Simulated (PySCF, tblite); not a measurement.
# C6H11BN2: geometry, infrared bands and NMR shifts

Aim: predict the infrared bands and NMR shifts of C6H11BN2 (`[H]/N=C\C#C[C@@H]1CC[B@@H-]1[NH3+]`).

The runs use tblite 0.8.0 and PySCF 2.14.0, with density-fitted response routines of our own; the level of theory stands in each step. All values are computed, except where a source is named. Atoms are numbered from 0 throughout.

### Step 1. Starting geometry

20 atoms, charge 0, multiplicity 1; geometry from: force field or distance geometry start.

Bonds of the start (Å): N0–C1 1.31, C1–C2 1.45, C2–C3 1.20, C3–C4 1.46, C4–C5 1.50, C5–C6 1.53, C6–B7 1.62, B7–N8 1.50, B7–C4 1.56, N0–H9 1.05, C1–H10 1.05, C4–H11 1.11, C5–H12 1.11, C5–H13 1.09, C6–H14 1.12, C6–H15 1.08, B7–H16 1.18, N8–H17 1.04, N8–H18 1.03, N8–H19 1.06.

### Step 2. Relaxing the molecule with GFN2-xTB

What the job is given:

```
{"job": {"kind": "relax", "xc": "GFN2-xTB", "basis": "xTB"}, "charge": 0, "multiplicity": 1}
N      4.422000     0.924300    -0.416100
C      3.281500     1.211400    -0.984100
C      2.113700     0.594200    -0.381600
C      1.136300     0.087100     0.105500
C     -0.008400    -0.560800     0.728400
C     -0.755100    -1.561900    -0.109700
C     -1.989300    -1.116200     0.675100
B     -1.282800     0.340700     0.699500
N     -1.673500     1.048600    -0.567700
H      4.478700     0.295800     0.422200
H      3.248700     1.849000    -1.820900
H      0.151900    -0.967900     1.753600
H     -0.416700    -2.592700     0.123300
H     -0.789200    -1.424700    -1.190100
H     -1.942900    -1.543600     1.708400
H     -2.943100    -1.180500     0.162800
H     -1.480400     0.949600     1.691800
H     -1.609700     0.429000    -1.396500
H     -1.234600     1.967200    -0.733200
H     -2.712400     1.262100    -0.473800
```

On the command line:

```
$ OMP_NUM_THREADS=1 python probes_run.py task.json out
```

This one command runs all jobs of the session in turn.

Log:

```text
step      E/eV     max force
  0    -690.14529    4.809
  1    -690.70542    4.674
  2    -690.82573    6.195
  3    -691.07545    1.739
  4    -691.19391    1.285
  5    -691.27612    0.900
  6    -691.31643    0.492
  7    -691.34385    0.501
  8    -691.37081    0.632
  9    -691.38918    0.437
 10    -691.40314    0.308
 11    -691.41496    0.346
 12    -691.42558    0.365
 13    -691.43504    0.241
 14    -691.44330    0.240
 15    -691.45078    0.186
 16    -691.45746    0.208
 17    -691.46311    0.193
 18    -691.46860    0.229
 19    -691.47407    0.181
 20    -691.47849    0.174
 21    -691.48170    0.139
 22    -691.48408    0.135
 23    -691.48600    0.117
 24    -691.48782    0.108
 25    -691.48974    0.106
 26    -691.49208    0.136
 27    -691.49525    0.184
 28    -691.49918    0.179
 29    -691.50310    0.166
 30    -691.50647    0.130
 31    -691.50992    0.135
 32    -691.51458    0.166
 33    -691.52098    0.234
 34    -691.52780    0.217
 35    -691.53326    0.165
 36    -691.53737    0.166
 37    -691.54167    0.180
 38    -691.54784    0.232
 39    -691.55475    0.227
 40    -691.55957    0.143
 41    -691.56249    0.145
 42    -691.56399    0.167
 43    -691.56738    0.178
 44    -691.57004    0.117
 45    -691.57207    0.080
 46    -691.57312    0.090
 47    -691.57437    0.084
 48    -691.57610    0.093
 49    -691.57830    0.095
 50    -691.58000    0.094
 51    -691.58172    0.094
 52    -691.58316    0.077
 53    -691.58427    0.082
 54    -691.58539    0.097
 55    -691.58680    0.104
 56    -691.58833    0.105
 57    -691.58954    0.104
 58    -691.59038    0.131
 59    -691.59113    0.136
 60    -691.59197    0.173
 61    -691.59308    0.116
 62    -691.59479    0.105
 63    -691.59560    0.085
 64    -691.59686    0.067
 65    -691.59772    0.068
 66    -691.59837    0.058
 67    -691.59901    0.078
 68    -691.59979    0.071
 69    -691.60057    0.051
 70    -691.60116    0.057
 71    -691.60156    0.041
 72    -691.60189    0.046
 73    -691.60223    0.044
 74    -691.60254    0.039
 75    -691.60283    0.048
 76    -691.60315    0.049
 77    -691.60348    0.042
 78    -691.60379    0.051
 79    -691.60410    0.061
 80    -691.60451    0.084
 81    -691.60505    0.082
 82    -691.60568    0.061
 83    -691.60625    0.041
 84    -691.60670    0.052
 85    -691.60710    0.132
 86    -691.60752    0.064
 87    -691.60794    0.048
 88    -691.60825    0.035
 89    -691.60846    0.045
 90    -691.60890    0.061
 91    -691.60937    0.049
 92    -691.60981    0.058
 93    -691.61016    0.048
 94    -691.61055    0.051
 95    -691.61107    0.064
 96    -691.61180    0.084
 97    -691.61267    0.110
 98    -691.61370    0.099
 99    -691.61475    0.225
100    -691.61623    0.121
101    -691.61773    0.100
102    -691.61926    0.095
103    -691.61951    0.075
104    -691.61997    0.049
105    -691.62049    0.066
106    -691.62081    0.054
107    -691.62112    0.063
108    -691.62126    0.064
109    -691.62141    0.022
110    -691.62152    0.030
111    -691.62162    0.027
112    -691.62171    0.027
113    -691.62180    0.019
114    -691.62189    0.024
115    -691.62201    0.027
116    -691.62215    0.034
117    -691.62234    0.032
118    -691.62252    0.031
119    -691.62272    0.030
120    -691.62290    0.069
121    -691.62320    0.042
122    -691.62357    0.033
123    -691.62393    0.037
124    -691.62406    0.027
125    -691.62415    0.078
126    -691.62431    0.045
127    -691.62449    0.026
128    -691.62470    0.025
129    -691.62489    0.025
130    -691.62499    0.032
131    -691.62507    0.022
132    -691.62517    0.040
133    -691.62527    0.023
134    -691.62536    0.029
135    -691.62542    0.021
136    -691.62548    0.020
137    -691.62555    0.024
138    -691.62564    0.030
139    -691.62571    0.023
140    -691.62578    0.022
141    -691.62584    0.023
142    -691.62593    0.026
143    -691.62602    0.026
144    -691.62611    0.018
145    -691.62620    0.018
146    -691.62626    0.015
147    -691.62630    0.014
148    -691.62633    0.010
```

Hardware: 1 thread of Arm Neoverse V2, shared host.

The steps of the relaxation: (not every step is listed)

```tsv
step	energy from step 0 (eV)	largest force (eV/Å)
0	0.0000	4.8094
1	-0.5601	4.6740
2	-0.6804	6.1947
3	-0.9302	1.7388
4	-1.0486	1.2853
5	-1.1308	0.8998
6	-1.1711	0.4917
7	-1.1986	0.5014
8	-1.2255	0.6320
21	-1.3364	0.1386
34	-1.3825	0.2171
47	-1.4291	0.0840
60	-1.4467	0.1728
73	-1.4569	0.0443
86	-1.4622	0.0641
99	-1.4695	0.2246
112	-1.4764	0.0266
125	-1.4789	0.0775
138	-1.4803	0.0296
143	-1.4807	0.0263
144	-1.4808	0.0184
145	-1.4809	0.0181
146	-1.4810	0.0154
147	-1.4810	0.0137
148	-1.4810	0.0102
```

Close pairs (by a distance rule), those that changed most:

```tsv
bond	before (Å)	after (Å)	change (Å)
B7–N8	1.503	1.628	+0.125
C4–B7	1.561	1.665	+0.104
N8–H19	1.065	1.016	-0.049
C4–C5	1.504	1.548	+0.044
C1–C2	1.452	1.408	-0.044
N0–C1	1.306	1.268	-0.038
C1–H10	1.053	1.090	+0.038
C3–C4	1.455	1.421	-0.034
```

The end geometry stands in the next job.

### Step 3. Infrared spectrum with GFN2-xTB

What the job is given:

```
{"job": {"kind": "ir", "xc": "GFN2-xTB", "basis": "xTB"}, "charge": 0, "multiplicity": 1}
N      3.965048     1.644493    -0.733302
C      3.029594     0.936217    -1.214018
C      1.974797     0.316095    -0.517140
C      1.139907    -0.207671     0.190425
C      0.019720    -0.732073     0.890313
C     -0.803837    -1.805372     0.137042
C     -2.149567    -1.091209     0.360620
B     -1.351595     0.212620     0.912940
N     -1.204472     1.283411    -0.304913
H      3.932992     1.739893     0.282243
H      3.032755     0.802729    -2.296137
H      0.325481    -1.075318     1.878918
H     -0.730945    -2.804192     0.566524
H     -0.523586    -1.868944    -0.916322
H     -2.756135    -1.611291     1.099242
H     -2.755943    -1.004056    -0.543539
H     -1.662500     0.798259     1.893087
H     -0.887809     0.765722    -1.121085
H     -0.503290     1.981002    -0.070178
H     -2.095761     1.730361    -0.497756
```

Log:

```text
mode    cm-1     km/mol
  1      41.0      8.08
  2      48.3      5.54
  3      83.7      4.94
  4     101.4      1.25
  5     112.9      3.14
  6     168.5      1.92
  7     211.2      3.11
  8     281.0     17.65
  9     293.3     24.84
 10     437.3      1.09
 11     461.7      2.21
 12     556.4      7.14
 13     612.9     11.54
 14     644.4     19.16
 15     693.3     13.01
 16     735.9     21.22
 17     751.4     43.80
 18     773.2      5.22
 19     794.4     27.54
 20     856.1     23.80
 21     884.0     11.71
 22     961.6     36.21
 23     994.3     91.30
 24    1003.1    202.00
 25    1040.3     17.86
 26    1050.8     43.28
 27    1066.8     24.06
 28    1076.0     94.61
 29    1117.7     55.11
 30    1173.7     98.36
 31    1197.6      6.15
 32    1212.8      0.35
 33    1231.1     10.21
 34    1253.2    165.23
 35    1264.7      5.24
 36    1308.6     78.57
 37    1357.4     29.74
 38    1472.7     47.98
 39    1483.9     52.67
 40    1489.7      1.15
 41    1507.4      6.60
 42    1656.7    424.57
 43    2283.5    563.47
 44    2519.9    237.58
 45    2947.5     46.24
 46    2954.4     69.68
 47    2962.4     41.38
 48    2973.1    132.34
 49    2986.4     74.65
 50    3020.1     95.79
 51    3308.2     32.76
 52    3392.1      3.78
 53    3400.3     18.21
 54    3416.2     17.47
```

Which atoms move in the most intense modes:

```tsv
cm⁻¹	km/mol	atoms
1003	202.0	H16 26 %, B7 24 %, C4 17 %, C5 12 %
1174	98.4	H9 47 %, H10 22 %, N0 14 %
1253	165.2	H17 30 %, H18 27 %, H19 27 %, N8 14 %
1657	424.6	C1 60 %, N0 37 %
2284	563.5	C3 50 %, C2 49 %
2520	237.6	H16 92 %
2973	132.3	H11 54 %, H13 31 %
3020	95.8	H14 88 %
```

### Step 4. Nuclear shieldings: PBE0/pcSseg-1

Same as in step 3 but for these lines:

```diff
@@ -1,2 +1,2 @@
-{"job": {"kind": "ir", "xc": "GFN2-xTB", "basis": "xTB"}, "charge": 0, "multiplicity": 1}
+{"job": {"kind": "nmr", "xc": "PBE0", "basis": "pcSseg-1"}, "charge": 0, "multiplicity": 1}
 N      3.965048     1.644493    -0.733302
```

With the program's defaults for keys left out, this is: GIAO PBE0/pcSseg-1 NMR shielding, non-relativistic, gas phase.

Log:

```text
coarse grid: 16552 points
cycle   1  E = -368.8957995369  dE =  1.327e+00  |g| = 5.829e-01  |ddm| = 4.254e+00
cycle   2  E = -368.8523131204  dE =  4.349e-02  |g| = 7.515e-01  |ddm| = 1.659e+00
cycle   3  E = -368.9825091609  dE = -1.302e-01  |g| = 1.755e-01  |ddm| = 9.149e-01
cycle   4  E = -368.9891436535  dE = -6.634e-03  |g| = 6.263e-02  |ddm| = 2.325e-01
cycle   5  E = -368.9899782831  dE = -8.346e-04  |g| = 1.887e-02  |ddm| = 7.377e-02
cycle   6  E = -368.9900461754  dE = -6.789e-05  |g| = 9.359e-03  |ddm| = 2.737e-02
cycle   7  E = -368.9900676579  dE = -2.148e-05  |g| = 2.569e-03  |ddm| = 1.092e-02
cycle   8  E = -368.9900692152  dE = -1.557e-06  |g| = 5.007e-04  |ddm| = 3.442e-03
final grid: 159536 points
cycle   9  E = -369.0379952823  dE = -6.641e-05  |g| = 9.889e-03  |ddm| = 6.513e-02
cycle  10  E = -369.0379833521  dE =  1.193e-05  |g| = 1.242e-02  |ddm| = 2.375e-02
cycle  11  E = -369.0380185800  dE = -3.523e-05  |g| = 1.778e-03  |ddm| = 1.178e-02
cycle  12  E = -369.0380193186  dE = -7.386e-07  |g| = 6.067e-04  |ddm| = 2.557e-03
cycle  13  E = -369.0380193945  dE = -7.592e-08  |g| = 1.547e-04  |ddm| = 6.488e-04
cycle  14  E = -369.0380193995  dE = -4.972e-09  |g| = 6.680e-05  |ddm| = 2.568e-04
cycle  15  E = -369.0380194004  dE = -9.281e-10  |g| = 2.909e-05  |ddm| = 8.411e-05
converged SCF energy = -369.0380194004

GIAO shielding tensors (ppm)
atom      isotropic    diamagn.    paramagn.     s11        s22        s33       span
  0 N     -110.200     322.494    -432.694   -451.413   -113.584    234.397    685.810
  1 C       30.435     252.809    -222.374    -81.055     40.121    132.241    213.296
  2 C      101.297     264.645    -163.348     18.779     27.222    257.891    239.112
  3 C       70.983     259.415    -188.432     -4.288      3.202    214.036    218.324
  4 C      173.079     255.843     -82.764    157.761    172.272    189.204     31.443
  5 C      156.774     249.980     -93.207    138.092    150.305    181.924     43.832
  6 C      178.326     253.610     -75.285    168.636    181.482    184.858     16.222
  7 B      115.388     187.179     -71.791    109.285    117.404    119.474     10.190
  8 N      214.731     317.452    -102.721    202.517    214.371    227.305     24.788
  9 H       20.463      36.894     -16.431      8.921     25.285     27.183     18.261
 10 H       24.022      27.862      -3.840     21.035     22.666     28.366      7.331
 11 H       29.485      31.537      -2.051     24.326     29.049     35.081     10.756
 12 H       28.965      30.918      -1.954     24.701     27.140     35.054     10.354
 13 H       29.805      31.993      -2.188     26.601     28.694     34.120      7.520
 14 H       30.627      31.049      -0.422     26.517     28.457     36.907     10.390
 15 H       31.627      31.349       0.278     27.926     29.211     37.742      9.817
 16 H       28.926      30.370      -1.445     25.915     28.735     32.127      6.212
 17 H       28.245      32.848      -4.603     23.215     25.966     35.555     12.341
 18 H       28.366      31.688      -3.322     22.277     24.996     37.824     15.548
 19 H       28.805      28.521       0.284     23.059     24.229     39.127     16.068
```

Run time: 45 s. Hardware: 1 thread of Arm Neoverse V2, shared host; peak memory 0.93 GiB.

The references, computed at this level on geometries of the same kind, shield at (ppm): 1H TMS 31.72, 13C TMS 186.9, 15N NH3 267.7, 11B BF3·OEt2 100.1. Their shielding less the atom's gives the shift. The references are single molecules in the gas phase, so shifts against H2O, NH3, PH3, H3PO4 or CFCl3 are not on the usual liquid scales and can be off by tens of ppm. Atoms listed in one row are averaged.

```tsv
atoms	environment	σ (ppm)	δ (ppm)	δ scaled to CDCl3
C1	C=N carbon	30.4	156.5	150.8
C3	alkyne carbon	71.0	115.9	111.2
C2	alkyne carbon	101.3	85.6	81.7
C5	sp3 CH2 in a ring	156.8	30.2	27.5
C4	propargylic sp3 CH bonded to B	173.1	13.8	11.6
C6	sp3 CH2 bonded to B	178.3	8.6	6.5
H9	hydrogen on an imine nitrogen	20.46	11.25	–
H10	hydrogen on a C=N carbon	24.02	7.69	7.36
H17, H18, H19	hydrogen on a donor nitrogen of a Lewis adduct	28.47	3.25	–
H16	hydrogen on a boron bonded to 2 C, N, in a 4-membered ring	28.93	2.79	–
H12	hydrogen on an sp3 CH2 in a ring	28.96	2.75	2.70
H11	hydrogen on a propargylic sp3 CH bonded to B	29.49	2.23	2.21
H13	hydrogen on an sp3 CH2 in a ring	29.80	1.91	1.91
H14	hydrogen on an sp3 CH2 bonded to B	30.63	1.09	1.13
H15	hydrogen on an sp3 CH2 bonded to B	31.63	0.09	0.19
N0	imine nitrogen	-110.2	377.9	–
N8	donor nitrogen of a Lewis adduct	214.7	53.0	–
B7	boron bonded to 2 C, N, H, in a 4-membered ring	115.4	-15.3	–
```

The scaled column applies a straight-line fit of computed shieldings to shifts measured in CDCl3 (root-mean-square error 0.16 ppm for H, 1.9 ppm for C).

The run also stored atomic charges by several schemes (e):

```tsv
atoms	Mulliken	IAO	Hirshfeld	ESP fit
N0	-0.34	-0.43	-0.24	-0.80
C1	-0.04	0.02	0.03	0.52
C2	-0.23	-0.18	-0.10	-0.38
C3	0.10	0.00	-0.02	-0.03
C4	-0.43	-0.28	-0.09	-0.28
C5	-0.15	-0.24	-0.07	0.16
C6	-0.41	-0.41	-0.17	-0.59
B7	0.24	-0.02	0.03	0.46
N8	-0.34	-0.42	-0.08	-0.86
```

Mayer bond orders: N0–C1 2.04, C1–C2 1.13, C2–C3 2.35, C3–C4 1.19, C4–C5 0.97, C5–C6 1.03, C6–B7 0.97, B7–N8 0.61, B7–C4 0.79.

Ring of atoms C4, C5, C6, B7: NICS(0) 1.2, NICS(1) -0.5, NICS(1)zz 4.1 ppm (means of both faces).

The fields below are evaluated on a grid from the run's orbitals.

Frontier orbitals at PBE0/pcSseg-1, with the share of their density that lies nearest to each atom:

```tsv
orbital	energy (eV)	lies on
HOMO	-6.69	C2 24 %; C4 16 %; N0 14 %
LUMO	-0.88	N0 28 %; C1, C3 about 22 % each; C2 8 %
```

ELF in a plane through or near 7 of the atoms.

Ten even steps from ' ' (0.00) to '@' (1.00):
```
                                                        
                                                        
                                                        
                              ++%%==                    
                        ::::==@@@@@@                    
                        ******@@@@@@                    
                        **##====##--                    
      --====----..  ..    ==****++......                
    ::####++++**--::==::  ..****::--++==::              
    **@@@@**##==**######--      ::**==**==..            
    ++%%%%##**%%**++::%%**==....::**::++##**--          
    ::****++##++##**##%%**==::**--##%%++####--          
      --====++====**####++::::****::**::----..          
          ....  ..--====::  ..--**@@%%..                
                    ....      ::@@@@@@++                
                              ..@@@@@@++                
                                --**++                  
                                                        
                                                        
                                                        
```
The map spans 13.9 Å across and 10.2 Å up, centred on the molecule. Atoms in the plane (x, y in Å): C1 (-3.4, -0.2), C2 (-2.0, -0.5), C5 (1.4, -1.3), C6 (2.4, -0.2), N8 (0.5, 1.7), H12 (1.8, -2.3), H19 (1.1, 2.5).

log10 of the density (e/Å³) in the same plane.

Ten even steps from '0' (-4.0) to '9' (2.1):
```
0000000000000000000000000000
0000000000000000000000000000
0000000000000011110000000000
0000000000002233331000000000
0000000000123455542100000000
0000000000134566653110000000
0001222222235677653221000000
0023444433334577654432100000
0134555554444566555543210000
0235666666655445566654310000
0235667977766555568664320000
0134556666666556666654320000
0123445555555556976543210000
0002233334444445665432100000
0000112223333334565421000000
0000000112222233454320000000
0000000000000012333210000000
0000000000000001111000000000
0000000000000000000000000000
0000000000000000000000000000
```
The map spans 13.9 Å across and 10.2 Å up, centred on the molecule. Atoms in the plane (x, y in Å): C1 (-3.4, -0.2), C2 (-2.0, -0.5), C5 (1.4, -1.3), C6 (2.4, -0.2), N8 (0.5, 1.7), H12 (1.8, -2.3), H19 (1.1, 2.5).

On the surface of density 0.002 e/bohr³ the electrostatic potential runs from -1.96 V near N0 to 2.66 V near H19.

### Step 5. Summary of results

| quantity | value |
| --- | --- |
| strongest single infrared mode (GFN2-xTB) | 2284 cm⁻¹, 563 km/mol |
| zero-point energy (GFN2-xTB) | 102.4 kcal/mol |
| 13C shifts against TMS (PBE0/pcSseg-1) | 156.5, 115.9, 85.6, 30.2, 13.8, 8.6 ppm |
| 1H shifts against TMS (PBE0/pcSseg-1, means over atoms taken as alike) | 11.25, 7.69, 3.25, 2.79, 2.75, 2.23, 1.91, 1.09, 0.09 ppm |
| 15N shifts against NH3 (PBE0/pcSseg-1) | 377.9, 53.0 ppm |
| 11B shifts against BF3·OEt2 (PBE0/pcSseg-1) | -15.3 ppm |
| surface potential, least and greatest | -1.96 V and 2.66 V |

In words: The optimisation took 148 steps and gained 1.481 eV; among the close pairs (by a distance rule), B7–N8 changed most, from 1.503 to 1.628 Å. All 54 modes are real, so the xTB geometry is a minimum. The strongest single mode, at 2284 cm⁻¹, moves mainly C3 and C2. GFN2-xTB is a fitted tight-binding method: band positions and strengths are rough. Its intensities can rank the bands wrongly. At PBE0/pcSseg-1: The largest span, 686 ppm, is at N0, where the paramagnetic term is -433 ppm. By nearest atom (PBE0/pcSseg-1), the HOMO sits on C2 24 %; C4 16 % and the LUMO on N0 28 %; C1, C3 about 22 % each.
